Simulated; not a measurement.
What each level of theory costs: C6H5Cl, SMILES Clc1ccccc1, on Neoverse N1 cores, threads left to the program

Program: an electronic-structure code. No other job shared the machine, and each run was timed once from launch to exit. Hardware: an Arm Neoverse N1 node (56 of its 64 cores, memory capped at 64 GiB); a node with eight NVIDIA H100 80GB cards and 96 AMD EPYC 7R13 cores; a node with four NVIDIA GB300 Max-Q cards and 144 Grace (Neoverse V2) cores; a node with four NVIDIA GB200 cards and 144 Grace (Neoverse V2) cores. System services beside the runs took up to 4 cores. Precision is the program's default, which works at lower precision where that pays. The program fits or factors the two-electron integrals of a Gaussian basis by default.

The first rung is HF.

Commands are shown without the flags for output files and display.

```
atoms           : 12
electrons       : 58
basis           : cc-pvtz
basis functions : 284
```

The input file:

```yaml
crystal:
  periodic: [false, false, false]
  atoms:
    - { symbol: Cl, position_ang: [3.0500, 0.2200, 0.0000] }
    - { symbol: C, position_ang: [1.3400, 0.1000, 0.0000] }
    - { symbol: C, position_ang: [0.5600, 1.2500, 0.0100] }
    - { symbol: C, position_ang: [-0.8400, 1.1500, 0.0100] }
    - { symbol: C, position_ang: [-1.4400, -0.1100, 0.0000] }
    - { symbol: C, position_ang: [-0.6600, -1.2600, -0.0100] }
    - { symbol: C, position_ang: [0.7300, -1.1600, -0.0100] }
    - { symbol: H, position_ang: [1.0300, 2.2300, 0.0200] }
    - { symbol: H, position_ang: [-1.4500, 2.0500, 0.0200] }
    - { symbol: H, position_ang: [-2.5300, -0.1800, 0.0000] }
    - { symbol: H, position_ang: [-1.1300, -2.2400, -0.0200] }
    - { symbol: H, position_ang: [1.3400, -2.0600, -0.0200] }
basis:
  gaussian: { orbitals: cc-pvtz }
hamiltonian: { xc: hf }
```

Command for every rung:

```bash
taskset -c 8-63 dft run input.yaml --backend cpu --max-ram 64GiB
```

Lines that stand in the other rungs' inputs in place of, or beside, those above:

```yaml
# PBE
hamiltonian: { xc: pbe }
# r2SCAN
hamiltonian: { xc: r2scan }
# PBE0
hamiltonian: { xc: pbe0 }
# wB97M-V
hamiltonian: { xc: { name: wB97M-V } }
# MP2
correlation: { method: mp2 }
# (no hamiltonian line)
# RPA on PBE0
hamiltonian: { xc: pbe0 }
correlation: { method: rpa }
# CCSD(T)
correlation: { method: ccsd_t }
# (no hamiltonian line)
```

| level | wall time | against HF | SCF iterations | threads | host memory (GiB) |
| --- | --- | --- | --- | --- | --- |
| HF | 0.86 s | 1.0 | 13 | 56 | 0.77 |
| PBE | 1.1 s | 1.2 | 21 | 56 | 0.61 |
| PBE0 | 1.3 s | 1.5 | 19 | 56 | 0.93 |
| MP2 | 1.9 s | 2.2 | 21 | 56 | 0.90 |
| RPA on PBE0 | 2.6 s | 3.0 | 21 | 56 | 1.1 |
| wB97M-V | 3.0 s | 3.5 | 19 | 56 | 1.3 |
| CCSD(T) | 46 s | 53 | 29 | 56 | 9.0 |

SCF iterations count the mean-field evaluations of all starts and steps, without the stability tests. Correlated methods freeze the cores.

The first rung takes under a second, so the ratios are rough.

The same inputs on other machines (1 × H100: dft run input.yaml --backend cuda --devices 1; 1 × GB300: dft run input.yaml --backend cuda --devices 1; 1 × GB200: dft run input.yaml --backend cuda --devices 1):

| level | 1 × H100 | 1 × GB300 | 1 × GB200 |
| --- | --- | --- | --- |
| CCSD(T) | 3.3 s | 4.3 s |  |
| HF | 1.7 s | 2.2 s | 1.7 s |
| MP2 | 2.0 s | 3.2 s |  |
| PBE | 1.8 s | 2.5 s | 2.5 s |
| PBE0 | 2.0 s | 3.0 s | 2.2 s |
| RPA on PBE0 | 2.6 s | 3.7 s |  |
| r2SCAN | 2.1 s | 3.8 s | 3.2 s |
| wB97M-V | 2.4 s | 5.5 s |  |

How long does r2SCAN take on Neoverse N1 cores, threads left to the program?

2.0 s, 2.3 times the first rung; peak host memory 0.75 GiB.
